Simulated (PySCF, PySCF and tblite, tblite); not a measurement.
# C₅H₁₄Si₂: conformers and averaged spectra, part 3 of 4

PySCF and tblite. Atoms count from 0. The steps go on from the part before.

## Step 8: Single-point energy, conformer 2: B3LYP/def2-SVP

The job: settings as JSON, then the geometry in Å.

```
{"job": {"xc": "B3LYP", "basis": "def2-SVP", "kind": "sp"}, "charge": 0, "multiplicity": 1}
C      2.054602     2.030572    -0.342628
C      1.704541     0.817381    -0.740064
Si     1.062028    -0.548252     0.401457
C      1.561246    -2.207674    -0.392891
Si    -1.251692    -0.381303     0.652928
C     -2.145395    -0.508292    -1.028884
C     -1.714726     1.297119     1.427440
H      2.391959     2.797541    -1.024374
H      2.025574     2.312182     0.697890
H      1.755169     0.597964    -1.801176
H      1.801181    -0.430666     1.675274
H      2.636522    -2.286109    -0.524963
H      1.244791    -3.043775     0.223220
H      1.101803    -2.330942    -1.369686
H     -1.829317    -1.433641     1.517229
H     -3.221378    -0.402437    -0.921733
H     -1.807885     0.265323    -1.713511
H     -1.958091    -1.467888    -1.501768
H     -2.790749     1.426717     1.501040
H     -1.304431     1.391704     2.428222
H     -1.324675     2.121420     0.836506
```

Output:

```text
coarse grid: 17360 points
cycle   1  E = -777.4448522002  dE =  1.644e-01  |g| = 6.201e-01  |ddm| = 4.338e+00
cycle   2  E = -777.3908240297  dE =  5.403e-02  |g| = 7.525e-01  |ddm| = 1.356e+00
cycle   3  E = -777.5501969378  dE = -1.594e-01  |g| = 4.728e-02  |ddm| = 7.751e-01
cycle   4  E = -777.5505519292  dE = -3.550e-04  |g| = 3.778e-02  |ddm| = 9.096e-02
cycle   5  E = -777.5509183901  dE = -3.665e-04  |g| = 1.008e-02  |ddm| = 4.015e-02
cycle   6  E = -777.5509498606  dE = -3.147e-05  |g| = 1.419e-03  |ddm| = 1.283e-02
cycle   7  E = -777.5509503744  dE = -5.138e-07  |g| = 4.947e-04  |ddm| = 2.004e-03
final grid: 155104 points
cycle   8  E = -777.6642610521  dE = -3.660e-05  |g| = 6.205e-03  |ddm| = 2.653e-02
cycle   9  E = -777.6642563058  dE =  4.746e-06  |g| = 7.487e-03  |ddm| = 1.347e-02
cycle  10  E = -777.6642716032  dE = -1.530e-05  |g| = 5.164e-04  |ddm| = 7.523e-03
cycle  11  E = -777.6642716733  dE = -7.011e-08  |g| = 2.050e-04  |ddm| = 6.892e-04
cycle  12  E = -777.6642716827  dE = -9.400e-09  |g| = 8.353e-05  |ddm| = 2.577e-04
cycle  13  E = -777.6642716848  dE = -2.129e-09  |g| = 1.095e-05  |ddm| = 1.061e-04
cycle  14  E = -777.6642716848  dE = -3.342e-11  |g| = 3.794e-06  |ddm| = 1.790e-05
converged SCF energy = -777.6642716848
```

It took 28 s on 1 thread of AMD EPYC, shared host; peak memory 0.63 GiB.

In short: HOMO -6.99 eV, LUMO -0.44 eV; dipole 0.71 D.

## Step 9: Shieldings, conformer 3: wB97X-D/6-31G*

The job: settings as JSON, then the geometry in Å.

```
{"job": {"xc": "wB97X-D", "basis": "6-31G*", "kind": "nmr", "pop": false}, "charge": 0, "multiplicity": 1}
C      2.980748     1.163625     1.213074
C      2.208683     0.792281     0.204324
Si     0.914809    -0.581248     0.282037
C      1.030122    -1.537331    -1.367176
Si    -1.221339     0.301096     0.596461
C     -2.529973    -1.086364     0.619516
C     -1.690723     1.510629    -0.803916
H      3.697526     1.968357     1.140143
H      2.932212     0.667432     2.169016
H      2.304952     1.331232    -0.732067
H      1.329717    -1.509978     1.352891
H      0.335973    -2.372427    -1.383909
H      0.790231    -0.896890    -2.211671
H      2.026571    -1.936590    -1.533444
H     -1.358963     1.045733     1.865924
H     -3.531617    -0.692512     0.766537
H     -2.533430    -1.644195    -0.312975
H     -2.335897    -1.793329     1.420565
H     -0.999864     2.347703    -0.844622
H     -1.669896     1.022277    -1.774594
H     -2.688759     1.917438    -0.666587
```

Output:

```text
coarse grid: 17360 points
cycle   1  E = -777.8584242223  dE =  3.642e-01  |g| = 4.154e-01  |ddm| = 3.740e+00
cycle   2  E = -777.8845311112  dE = -2.611e-02  |g| = 2.887e-01  |ddm| = 5.819e-01
cycle   3  E = -777.9065547683  dE = -2.202e-02  |g| = 2.870e-02  |ddm| = 2.488e-01
cycle   4  E = -777.9068295333  dE = -2.748e-04  |g| = 1.344e-02  |ddm| = 5.118e-02
cycle   5  E = -777.9068773671  dE = -4.783e-05  |g| = 2.913e-03  |ddm| = 1.429e-02
cycle   6  E = -777.9068800546  dE = -2.687e-06  |g| = 9.222e-04  |ddm| = 4.076e-03
final grid: 155104 points
cycle   7  E = -777.8346480606  dE = -1.109e-04  |g| = 6.365e-03  |ddm| = 3.040e-02
cycle   8  E = -777.8346537584  dE = -5.698e-06  |g| = 4.947e-03  |ddm| = 8.735e-03
cycle   9  E = -777.8346599802  dE = -6.222e-06  |g| = 3.313e-04  |ddm| = 3.865e-03
cycle  10  E = -777.8346600284  dE = -4.824e-08  |g| = 1.719e-04  |ddm| = 6.878e-04
cycle  11  E = -777.8346600366  dE = -8.214e-09  |g| = 4.017e-05  |ddm| = 1.959e-04
cycle  12  E = -777.8346600373  dE = -6.148e-10  |g| = 1.706e-05  |ddm| = 6.641e-05
converged SCF energy = -777.8346600373

GIAO shielding tensors (ppm)
atom      isotropic    diamagn.    paramagn.     s11        s22        s33       span
  0 C       67.829     256.213    -188.384    -46.051     75.872    173.666    219.717
  1 C       69.199     257.543    -188.344    -39.024     63.018    183.603    222.627
  2 Si     440.628     883.834    -443.206    412.312    443.367    466.206     53.893
  3 C      202.017     251.877     -49.860    199.322    200.644    206.087      6.765
  4 Si     446.854     882.158    -435.304    425.045    454.253    461.265     36.220
  5 C      200.852     250.849     -49.997    196.961    200.534    205.061      8.100
  6 C      201.542     251.838     -50.297    198.462    200.583    205.579      7.117
  7 H       26.374      28.876      -2.502     22.957     25.792     30.372      7.415
  8 H       26.411      32.153      -5.742     22.721     25.370     31.142      8.421
  9 H       26.255      31.612      -5.357     23.554     25.972     29.239      5.685
 10 H       27.821      32.376      -4.554     25.165     26.037     32.262      7.097
 11 H       32.474      31.644       0.831     27.599     30.603     39.221     11.622
 12 H       32.338      32.441      -0.103     27.887     30.829     38.298     10.411
 13 H       32.181      30.127       2.054     27.514     29.207     39.823     12.309
 14 H       28.109      31.691      -3.583     25.415     25.877     33.034      7.619
 15 H       32.326      29.819       2.506     27.547     29.575     39.855     12.308
 16 H       32.521      31.713       0.808     28.055     31.182     38.326     10.271
 17 H       32.481      30.735       1.746     27.699     29.974     39.771     12.073
 18 H       32.468      31.958       0.510     27.439     30.403     39.561     12.122
 19 H       32.463      32.405       0.059     28.141     30.935     38.314     10.174
 20 H       32.296      30.387       1.908     27.450     29.538     39.899     12.449
```

Wall time 48 s (1 thread of AMD EPYC, shared host); peak memory 0.77 GiB.

This run: HOMO -8.80 eV, LUMO 1.88 eV; dipole 0.78 D.

## Step 10: Single-point energy, conformer 3: B3LYP/def2-SVP

Changed since step 9:

```diff
@@ -1,2 +1,2 @@
-{"job": {"xc": "wB97X-D", "basis": "6-31G*", "kind": "nmr", "pop": false}, "charge": 0, "multiplicity": 1}
+{"job": {"xc": "B3LYP", "basis": "def2-SVP", "kind": "sp"}, "charge": 0, "multiplicity": 1}
 C      2.980748     1.163625     1.213074
```

Output:

```text
coarse grid: 17360 points
cycle   1  E = -777.4450352018  dE =  1.633e-01  |g| = 6.195e-01  |ddm| = 4.335e+00
cycle   2  E = -777.3917892004  dE =  5.325e-02  |g| = 7.506e-01  |ddm| = 1.347e+00
cycle   3  E = -777.5501624466  dE = -1.584e-01  |g| = 4.808e-02  |ddm| = 7.656e-01
cycle   4  E = -777.5506012022  dE = -4.388e-04  |g| = 3.513e-02  |ddm| = 9.450e-02
cycle   5  E = -777.5509169568  dE = -3.158e-04  |g| = 1.076e-02  |ddm| = 3.886e-02
cycle   6  E = -777.5509513459  dE = -3.439e-05  |g| = 1.971e-03  |ddm| = 1.314e-02
cycle   7  E = -777.5509523925  dE = -1.047e-06  |g| = 5.009e-04  |ddm| = 2.564e-03
final grid: 155104 points
cycle   8  E = -777.6643181828  dE = -3.589e-05  |g| = 5.948e-03  |ddm| = 2.449e-02
cycle   9  E = -777.6643137487  dE =  4.434e-06  |g| = 7.203e-03  |ddm| = 1.277e-02
cycle  10  E = -777.6643278358  dE = -1.409e-05  |g| = 5.034e-04  |ddm| = 7.087e-03
cycle  11  E = -777.6643279048  dE = -6.891e-08  |g| = 1.900e-04  |ddm| = 7.036e-04
cycle  12  E = -777.6643279123  dE = -7.542e-09  |g| = 9.094e-05  |ddm| = 2.396e-04
cycle  13  E = -777.6643279148  dE = -2.466e-09  |g| = 1.256e-05  |ddm| = 1.074e-04
cycle  14  E = -777.6643279148  dE = -4.297e-11  |g| = 4.627e-06  |ddm| = 1.898e-05
converged SCF energy = -777.6643279148
```

Run time: 26 s. Hardware: 1 thread of AMD EPYC, shared host; peak memory 0.66 GiB.

This run: HOMO -6.96 eV, LUMO -0.33 eV; dipole 0.75 D.

## Step 11: Shieldings, conformer 4: wB97X-D/6-31G*

The job: settings as JSON, then the geometry in Å.

```
{"job": {"xc": "wB97X-D", "basis": "6-31G*", "kind": "nmr", "pop": false}, "charge": 0, "multiplicity": 1}
C      3.057121     0.978883    -0.570450
C      1.838598     1.351213    -0.211500
Si     0.608959     0.303421     0.766951
C      1.515659    -1.189488     1.526339
Si    -1.142182    -0.393803    -0.607557
C     -1.944216     1.093569    -1.489390
C     -2.497806    -1.265912     0.411480
H      3.715705     1.608125    -1.151190
H      3.458758     0.017975    -0.292515
H      1.495129     2.331040    -0.524116
H      0.178115     1.159728     1.896429
H      0.855170    -1.752813     2.178833
H      1.868711    -1.869929     0.756747
H      2.374304    -0.882306     2.116026
H     -0.731974    -1.343278    -1.666103
H     -2.784090     0.790595    -2.108084
H     -2.311981     1.825005    -0.775084
H     -1.229177     1.597154    -2.132962
H     -2.111562    -2.158672     0.894155
H     -2.885645    -0.615836     1.190892
H     -3.336516    -1.567727    -0.209374
```

Output:

```text
coarse grid: 17360 points
cycle   1  E = -777.8562848316  dE =  3.744e-01  |g| = 4.156e-01  |ddm| = 3.742e+00
cycle   2  E = -777.8825408834  dE = -2.626e-02  |g| = 2.887e-01  |ddm| = 5.886e-01
cycle   3  E = -777.9045336992  dE = -2.199e-02  |g| = 2.520e-02  |ddm| = 2.466e-01
cycle   4  E = -777.9047947256  dE = -2.610e-04  |g| = 6.157e-03  |ddm| = 4.936e-02
cycle   5  E = -777.9048053602  dE = -1.063e-05  |g| = 2.470e-03  |ddm| = 8.274e-03
cycle   6  E = -777.9048072550  dE = -1.895e-06  |g| = 7.319e-04  |ddm| = 3.350e-03
final grid: 155104 points
cycle   7  E = -777.8346630829  dE = -1.252e-04  |g| = 7.606e-03  |ddm| = 3.090e-02
cycle   8  E = -777.8346706428  dE = -7.560e-06  |g| = 5.980e-03  |ddm| = 1.074e-02
cycle   9  E = -777.8346796238  dE = -8.981e-06  |g| = 4.711e-04  |ddm| = 4.616e-03
cycle  10  E = -777.8346796692  dE = -4.546e-08  |g| = 3.931e-04  |ddm| = 8.308e-04
cycle  11  E = -777.8346797102  dE = -4.097e-08  |g| = 4.115e-05  |ddm| = 3.787e-04
cycle  12  E = -777.8346797109  dE = -6.687e-10  |g| = 1.282e-05  |ddm| = 7.837e-05
converged SCF energy = -777.8346797109

GIAO shielding tensors (ppm)
atom      isotropic    diamagn.    paramagn.     s11        s22        s33       span
  0 C       69.195     256.310    -187.114    -44.053     73.467    178.171    222.225
  1 C       69.737     257.404    -187.667    -36.317     58.079    187.448    223.765
  2 Si     447.268     883.864    -436.596    406.996    461.625    473.183     66.187
  3 C      203.802     252.089     -48.288    199.420    204.455    207.530      8.110
  4 Si     446.107     882.211    -436.104    420.781    451.968    465.573     44.793
  5 C      200.748     251.274     -50.526    197.674    201.124    203.445      5.771
  6 C      200.598     250.950     -50.351    197.742    201.076    202.977      5.235
  7 H       26.313      28.905      -2.593     23.318     25.602     30.018      6.700
  8 H       26.606      33.073      -6.467     23.306     25.033     31.479      8.173
  9 H       26.127      31.010      -4.883     24.254     25.164     28.963      4.709
 10 H       27.817      31.920      -4.103     25.401     25.859     32.193      6.792
 11 H       32.434      31.543       0.891     27.397     30.756     39.148     11.752
 12 H       32.279      32.689      -0.410     28.553     29.700     38.582     10.029
 13 H       32.199      30.660       1.538     27.582     29.113     39.900     12.318
 14 H       28.069      32.365      -4.297     25.671     26.062     32.473      6.801
 15 H       32.316      30.075       2.241     27.445     29.677     39.827     12.382
 16 H       32.439      31.466       0.973     28.387     30.316     38.614     10.227
 17 H       32.433      31.609       0.824     27.289     30.578     39.432     12.143
 18 H       32.490      31.319       1.171     27.303     30.800     39.366     12.064
 19 H       32.474      31.242       1.232     28.435     30.319     38.669     10.234
 20 H       32.322      29.894       2.429     27.508     29.634     39.825     12.317
```

Run time: 43 s. Hardware: 1 thread of AMD EPYC, shared host; peak memory 0.78 GiB.

In short: HOMO -8.85 eV, LUMO 1.92 eV; dipole 0.12 D.

## Step 12: Single-point energy, conformer 4: B3LYP/def2-SVP

Changed since step 11:

```diff
@@ -1,2 +1,2 @@
-{"job": {"xc": "wB97X-D", "basis": "6-31G*", "kind": "nmr", "pop": false}, "charge": 0, "multiplicity": 1}
+{"job": {"xc": "B3LYP", "basis": "def2-SVP", "kind": "sp"}, "charge": 0, "multiplicity": 1}
 C      3.057121     0.978883    -0.570450
```

Output:

```text
coarse grid: 17360 points
cycle   1  E = -777.4441436025  dE =  1.694e-01  |g| = 6.213e-01  |ddm| = 4.339e+00
cycle   2  E = -777.3936472818  dE =  5.050e-02  |g| = 7.470e-01  |ddm| = 1.349e+00
cycle   3  E = -777.5503202666  dE = -1.567e-01  |g| = 2.705e-02  |ddm| = 7.537e-01
cycle   4  E = -777.5504947210  dE = -1.745e-04  |g| = 1.687e-02  |ddm| = 5.214e-02
cycle   5  E = -777.5505663171  dE = -7.160e-05  |g| = 6.417e-03  |ddm| = 2.050e-02
cycle   6  E = -777.5505773887  dE = -1.107e-05  |g| = 1.806e-03  |ddm| = 7.859e-03
cycle   7  E = -777.5505783420  dE = -9.533e-07  |g| = 2.935e-04  |ddm| = 2.237e-03
final grid: 155104 points
cycle   8  E = -777.6643027354  dE = -3.484e-05  |g| = 6.349e-03  |ddm| = 2.700e-02
cycle   9  E = -777.6642981413  dE =  4.594e-06  |g| = 7.606e-03  |ddm| = 1.356e-02
cycle  10  E = -777.6643137712  dE = -1.563e-05  |g| = 3.411e-04  |ddm| = 7.337e-03
cycle  11  E = -777.6643138090  dE = -3.785e-08  |g| = 1.005e-04  |ddm| = 6.237e-04
cycle  12  E = -777.6643138118  dE = -2.785e-09  |g| = 3.881e-05  |ddm| = 1.515e-04
cycle  13  E = -777.6643138121  dE = -3.270e-10  |g| = 1.699e-05  |ddm| = 4.693e-05
converged SCF energy = -777.6643138121
```

It took 23 s on 1 thread of AMD EPYC, shared host; peak memory 0.66 GiB.

This run: HOMO -7.01 eV, LUMO -0.29 eV; dipole 0.17 D.

## Step 13: Shieldings, conformer 5: wB97X-D/6-31G*

The job: settings as JSON, then the geometry in Å.

```
{"job": {"xc": "wB97X-D", "basis": "6-31G*", "kind": "nmr", "pop": false}, "charge": 0, "multiplicity": 1}
C      2.775112     1.188116     0.943013
C      1.868958     0.379432     1.469634
Si     0.771612    -0.822837     0.512029
C      1.457691    -1.021299    -1.256583
Si    -1.429000    -0.051730     0.496459
C     -2.564139    -1.230886    -0.481698
C     -1.548583     1.673094    -0.311337
H      3.359806     1.878164     1.533855
H      2.979834     1.194445    -0.115297
H      1.710477     0.423565     2.541257
H      0.930609    -2.132357     1.181710
H      1.382577    -0.093885    -1.817733
H      2.502168    -1.319314    -1.251531
H      0.904210    -1.778479    -1.804481
H     -2.005518     0.070508     1.852183
H     -2.572039    -2.222021    -0.038332
H     -3.590176    -0.875052    -0.505687
H     -2.232281    -1.336756    -1.510892
H     -1.229171     1.646646    -1.349779
H     -2.564346     2.058141    -0.293102
H     -0.916722     2.389446     0.205840
```

Output:

```text
coarse grid: 17360 points
cycle   1  E = -777.8597027559  dE =  3.686e-01  |g| = 4.167e-01  |ddm| = 3.741e+00
cycle   2  E = -777.8855508407  dE = -2.585e-02  |g| = 2.926e-01  |ddm| = 5.912e-01
cycle   3  E = -777.9082367685  dE = -2.269e-02  |g| = 2.665e-02  |ddm| = 2.552e-01
cycle   4  E = -777.9085237158  dE = -2.869e-04  |g| = 6.263e-03  |ddm| = 5.105e-02
cycle   5  E = -777.9085361853  dE = -1.247e-05  |g| = 1.964e-03  |ddm| = 8.821e-03
cycle   6  E = -777.9085376395  dE = -1.454e-06  |g| = 5.598e-04  |ddm| = 3.299e-03
final grid: 155104 points
cycle   7  E = -777.8352111501  dE = -1.127e-04  |g| = 5.389e-03  |ddm| = 3.005e-02
cycle   8  E = -777.8352160043  dE = -4.854e-06  |g| = 4.123e-03  |ddm| = 7.974e-03
cycle   9  E = -777.8352203470  dE = -4.343e-06  |g| = 4.302e-04  |ddm| = 3.436e-03
cycle  10  E = -777.8352204004  dE = -5.342e-08  |g| = 3.206e-04  |ddm| = 8.104e-04
cycle  11  E = -777.8352204277  dE = -2.727e-08  |g| = 3.796e-05  |ddm| = 3.010e-04
cycle  12  E = -777.8352204284  dE = -7.294e-10  |g| = 1.354e-05  |ddm| = 8.622e-05
converged SCF energy = -777.8352204284

GIAO shielding tensors (ppm)
atom      isotropic    diamagn.    paramagn.     s11        s22        s33       span
  0 C       68.936     256.867    -187.931    -45.198     73.649    178.356    223.554
  1 C       69.488     256.540    -187.053    -34.774     56.074    187.163    221.937
  2 Si     447.932     883.712    -435.780    409.928    457.560    476.309     66.381
  3 C      204.565     252.820     -48.255    199.538    205.562    208.595      9.057
  4 Si     449.213     882.105    -432.893    423.246    456.397    467.996     44.750
  5 C      201.029     250.734     -49.705    197.251    200.351    205.486      8.235
  6 C      201.787     252.406     -50.619    199.086    200.651    205.624      6.537
  7 H       26.301      28.784      -2.483     23.289     25.702     29.912      6.623
  8 H       26.596      33.946      -7.350     23.081     25.288     31.418      8.338
  9 H       26.128      29.688      -3.560     24.538     25.421     28.426      3.888
 10 H       27.852      31.055      -3.203     25.312     25.447     32.798      7.486
 11 H       32.259      33.826      -1.567     28.282     30.326     38.168      9.886
 12 H       32.154      30.972       1.182     27.492     28.963     40.008     12.516
 13 H       32.417      31.938       0.479     27.432     30.588     39.231     11.800
 14 H       28.074      31.264      -3.190     25.274     25.770     33.177      7.902
 15 H       32.474      30.412       2.061     27.758     29.862     39.801     12.043
 16 H       32.296      29.748       2.548     27.487     29.561     39.840     12.353
 17 H       32.524      31.887       0.637     27.945     31.276     38.350     10.405
 18 H       32.550      33.066      -0.516     28.327     30.931     38.393     10.065
 19 H       32.339      30.630       1.708     27.516     29.480     40.020     12.505
 20 H       32.453      32.420       0.032     27.266     30.666     39.425     12.159
```

Wall time 42 s (1 thread of AMD EPYC, shared host); peak memory 0.78 GiB.

In short: HOMO -8.86 eV, LUMO 1.94 eV; dipole 0.90 D.

## Step 14: Single-point energy, conformer 5: B3LYP/def2-SVP

Changed since step 13:

```diff
@@ -1,2 +1,2 @@
-{"job": {"xc": "wB97X-D", "basis": "6-31G*", "kind": "nmr", "pop": false}, "charge": 0, "multiplicity": 1}
+{"job": {"xc": "B3LYP", "basis": "def2-SVP", "kind": "sp"}, "charge": 0, "multiplicity": 1}
 C      2.775112     1.188116     0.943013
```

Output:

```text
coarse grid: 17360 points
cycle   1  E = -777.4454993283  dE =  1.663e-01  |g| = 6.195e-01  |ddm| = 4.336e+00
cycle   2  E = -777.3896178669  dE =  5.588e-02  |g| = 7.565e-01  |ddm| = 1.351e+00
cycle   3  E = -777.5507527832  dE = -1.611e-01  |g| = 3.708e-02  |ddm| = 7.731e-01
cycle   4  E = -777.5511931135  dE = -4.403e-04  |g| = 1.705e-02  |ddm| = 8.480e-02
cycle   5  E = -777.5512875515  dE = -9.444e-05  |g| = 4.899e-03  |ddm| = 2.706e-02
cycle   6  E = -777.5512942913  dE = -6.740e-06  |g| = 9.099e-04  |ddm| = 5.869e-03
final grid: 155104 points
cycle   7  E = -777.6649532320  dE = -3.371e-05  |g| = 5.881e-03  |ddm| = 2.411e-02
cycle   8  E = -777.6649483578  dE =  4.874e-06  |g| = 7.274e-03  |ddm| = 1.295e-02
cycle   9  E = -777.6649626993  dE = -1.434e-05  |g| = 6.487e-04  |ddm| = 7.221e-03
cycle  10  E = -777.6649628033  dE = -1.040e-07  |g| = 2.119e-04  |ddm| = 7.009e-04
cycle  11  E = -777.6649628146  dE = -1.125e-08  |g| = 7.371e-05  |ddm| = 3.052e-04
cycle  12  E = -777.6649628164  dE = -1.810e-09  |g| = 1.315e-05  |ddm| = 1.087e-04
cycle  13  E = -777.6649628165  dE = -4.593e-11  |g| = 3.668e-06  |ddm| = 1.860e-05
converged SCF energy = -777.6649628165
```

It took 23 s on 1 thread of AMD EPYC, shared host; peak memory 0.63 GiB.

This run: HOMO -7.02 eV, LUMO -0.27 eV; dipole 0.86 D.

[end of part 3 of 4]
